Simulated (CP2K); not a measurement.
# SnSiH6O (SMILES [SiH3][O][SnH3]) at AM1

Aim: the vertical singlet–triplet gap of SnSiH6O at AM1, from 2 runs. 

Program for the calculation: CP2K 2026.2.

6 further runs of the same task are left out: 1 that didn't finish, 5 set aside as unsound or not needed.

## 1. The system as given

SnSiH6O: 9 atoms, total charge 0, spin state singlet. SMILES: `[SiH3][O][SnH3]`. Geometry: relaxed at PBE0-D4/def2-TZVP.

Bond lengths: Si1–O2 1.627 Å, O2–Sn3 1.963 Å, Si1–H4 1.492 Å, Si1–H5 1.486 Å, Si1–H6 1.492 Å, Sn3–H7 1.699 Å, Sn3–H8 1.705 Å, Sn3–H9 1.705 Å. Some angles: Si1–O2–Sn3 136.6°, O2–Si1–H4 111.4°, O2–Si1–H5 109.0°, O2–Si1–H6 111.4°, O2–Sn3–H7 103.7°, O2–Sn3–H8 106.7°, O2–Sn3–H9 106.7°, H4–Si1–H5 108.8°, H4–Si1–H6 107.4°, H5–Si1–H6 108.8°.

## 2. A single-point energy at AM1

run.inp reads:

```
&FORCE_EVAL
    METHOD Quickstep
    &DFT
        CHARGE 0
        MULTIPLICITY 1
        &QS
            METHOD AM1
            EPS_DEFAULT 1.0E-10
            &SE
                &COULOMB
                    CUTOFF [angstrom] 50
                    RC_RANGE [angstrom] 0
                &END COULOMB
                &EXCHANGE
                    CUTOFF [angstrom] 50
                    RC_RANGE [angstrom] 0
                &END EXCHANGE
            &END SE
        &END QS
        &POISSON
            PERIODIC NONE
            POISSON_SOLVER ANALYTIC
        &END POISSON
        &SCF
            SCF_GUESS ATOMIC
            EPS_SCF 1.0E-06
            MAX_SCF 80
            ADDED_MOS 8
            &DIAGONALIZATION
                ALGORITHM STANDARD
            &END DIAGONALIZATION
            &MIXING
                METHOD DIRECT_P_MIXING
                ALPHA 0.4
            &END MIXING
        &END SCF
        &PRINT
            &MOMENTS
                PERIODIC F
                REFERENCE COM
                MAX_MOMENT 1
            &END MOMENTS
            &MO ON
                ENERGIES T
                OCCUPATION_NUMBERS T
                NDIGITS 6
                &EACH
                    QS_SCF 0
                &END EACH
                ADD_LAST NUMERIC
            &END MO
            &HIRSHFELD OFF
            &END HIRSHFELD
        &END PRINT
    &END DFT
    &SUBSYS
        &CELL
            ABC [angstrom] 20.3 20.5 20.5
            PERIODIC NONE
        &END CELL
        &COORD
            Si     9.088650    11.584700     9.085400
            O     10.345750    10.711100     9.636200
            Sn    10.633250     9.332700    11.003600
            H      8.010150    10.706500     8.545200
            H      9.563150    12.482500     8.000800
            H      8.486550    12.415800    10.168400
            H     12.289850     8.978600    10.877100
            H      9.630150     8.017500    10.591900
            H     10.206250    10.030000    12.499200
        &END COORD
    &END SUBSYS
&END FORCE_EVAL

&GLOBAL
    PROJECT_NAME run
    RUN_TYPE ENERGY
    PRINT_LEVEL MEDIUM
&END GLOBAL
```

Run with:

```
$ OMP_NUM_THREADS=1 cp2k.psmp -i run.inp -o run.out
```

Output:

```text
CP2K| version string:                                       CP2K version 2026.2
[...]
 GLOBAL| Method name                                                        CP2K
[...]
 GLOBAL| Run type                                                         ENERGY
[...]
                             - Atoms:                                          9
[...]
                             - Spherical basis functions:                     18
[...]
 Number of electrons:                                                         20
[...]
     1 P_Mix/Diag. 0.40E+00    0.0     0.77645529       -17.1785914010 -1.72E+01
[...]
    17 DIIS/Diag.  0.55E-07    0.0     0.00000013       -20.8876271561 -1.05E-12
  *** SCF run converged in    17 steps ***
  Core-core repulsion energy [eV]:                            888.43254352199585
  Core Hamiltonian energy [eV]:                              -888.10309040980496
  Two-electron integral energy [eV]:                        -1137.42138701702424
  Electronic energy [eV]:                                   -1456.81378391831709
  Total energy [eV]:                                         -568.38124039632123
  Atomic reference energy [eV]:                               568.13856172433418
  Heat of formation [kcal/mol]:                                -5.59630356653310
[...]
 SE_DIPOLE| Moment [Debye]         -0.15938566       1.51157219      -1.54477278
 SE_DIPOLE| Derivative [a.u.]       0.00000000       0.00000000       0.00000000
 ENERGY| Total FORCE_EVAL ( QS ) energy [hartree]            -20.887627156065264
[...]
```

Wall time 0.22 s (1 thread of Arm Neoverse V2, shared host).

## 3. The triplet, same level

molecule.inp reads:

```
&GLOBAL
    PROJECT molecule
    RUN_TYPE ENERGY
    PRINT_LEVEL MEDIUM
&END GLOBAL

&FORCE_EVAL
    METHOD Quickstep
    &DFT
        CHARGE 0
        MULTIPLICITY 3
        UKS T
        ! Quickstep
        &QS
            METHOD AM1
            EPS_DEFAULT 1.0E-10
            &SE
                &COULOMB
                    CUTOFF [angstrom] 50
                    RC_RANGE [angstrom] 0
                &END COULOMB
                &EXCHANGE
                    CUTOFF [angstrom] 50
                    RC_RANGE [angstrom] 0
                &END EXCHANGE
            &END SE
        &END QS
        &POISSON
            PERIODIC NONE
            POISSON_SOLVER ANALYTIC
        &END POISSON
        &SCF
            SCF_GUESS ATOMIC
            EPS_SCF 1.0E-06
            MAX_SCF 80
            ADDED_MOS 8
            &DIAGONALIZATION
                ALGORITHM STANDARD
            &END DIAGONALIZATION
            &MIXING
                METHOD DIRECT_P_MIXING
                ALPHA 0.4
            &END MIXING
        &END SCF
        &PRINT
            &MOMENTS
                PERIODIC F
                REFERENCE COM
                MAX_MOMENT 1
            &END MOMENTS
            &MO ON
                ENERGIES T
                OCCUPATION_NUMBERS T
                NDIGITS 6
                &EACH
                    QS_SCF 0
                &END EACH
                ADD_LAST NUMERIC
            &END MO
            &HIRSHFELD OFF
            &END HIRSHFELD
        &END PRINT
    &END DFT
    &SUBSYS
        ! box in angstrom
        &CELL
            ABC [angstrom] 20.3 20.5 20.5
            PERIODIC NONE
        &END CELL
        &COORD
            Si     9.088650    11.584700     9.085400
            O     10.345750    10.711100     9.636200
            Sn    10.633250     9.332700    11.003600
            H      8.010150    10.706500     8.545200
            H      9.563150    12.482500     8.000800
            H      8.486550    12.415800    10.168400
            H     12.289850     8.978600    10.877100
            H      9.630150     8.017500    10.591900
            H     10.206250    10.030000    12.499200
        &END COORD
    &END SUBSYS
&END FORCE_EVAL
```

Run with:

```
$ OMP_NUM_THREADS=1 cp2k.psmp molecule.inp > molecule.out
```

Output:

```text
CP2K| version string:                                       CP2K version 2026.2
[...]
 GLOBAL| Method name                                                        CP2K
[...]
 GLOBAL| Run type                                                         ENERGY
[...]
 *** WARNING in qs_environment.F:2210 :: More added MOs requested than     ***
 *** available. The full set of unoccupied MOs will be used. Use           ***
 *** 'ADDED_MOS -1' to always use all available MOs and to get rid of this ***
[...]
                             - Atoms:                                          9
[...]
                             - Spherical basis functions:                     18
[...]
 Number of electrons:                                                         11
[...]
     1 P_Mix/Diag. 0.40E+00    0.0     0.42545891       -17.1785914010 -1.72E+01
[...]
    38 DIIS/Diag.  0.25E-06    0.0     0.00000057       -20.7707398017  1.88E-12
  *** SCF run converged in    38 steps ***
  Core-core repulsion energy [eV]:                            888.43254352199585
  Core Hamiltonian energy [eV]:                              -865.40392812753112
  Two-electron integral energy [eV]:                        -1176.45837824671912
  Electronic energy [eV]:                                   -1453.63311725089079
  Total energy [eV]:                                         -565.20057372889482
  Atomic reference energy [eV]:                               568.13856172433418
  Heat of formation [kcal/mol]:                                67.75161806632160
[...]
 SE_DIPOLE| Moment [Debye]          1.66634229      -1.24940988       0.82212208
 SE_DIPOLE| Derivative [a.u.]       0.00000000       0.00000000       0.00000000
 ENERGY| Total FORCE_EVAL ( QS ) energy [hartree]            -20.770739801706767
[...]
```

Run time: 0.28 s. Hardware: 1 thread of Arm Neoverse V2, shared host.

## 4. Summary of results

At AM1:

| quantity | value |
| --- | --- |
| singlet: total energy | -20.88763 Eh |
| singlet: dipole moment | 2.17 D |
| singlet: HOMO energy | -10.44 eV |
| singlet: LUMO energy | -0.54 eV |
| singlet: HOMO–LUMO gap | 9.90 eV |
| singlet: heat of formation | -5.6 kcal/mol |
| triplet: total energy | -20.77074 Eh |
| triplet: dipole moment | 2.24 D |
| triplet: HOMO energy (highest over α and β) | -7.25 eV |
| triplet: LUMO energy (lowest over α and β) | -2.80 eV |
| triplet: heat of formation | 67.8 kcal/mol |
| vertical energy of the triplet above the singlet | 3.181 eV |

At this shape the triplet lies 3.18 eV (307 kJ/mol) above the singlet.
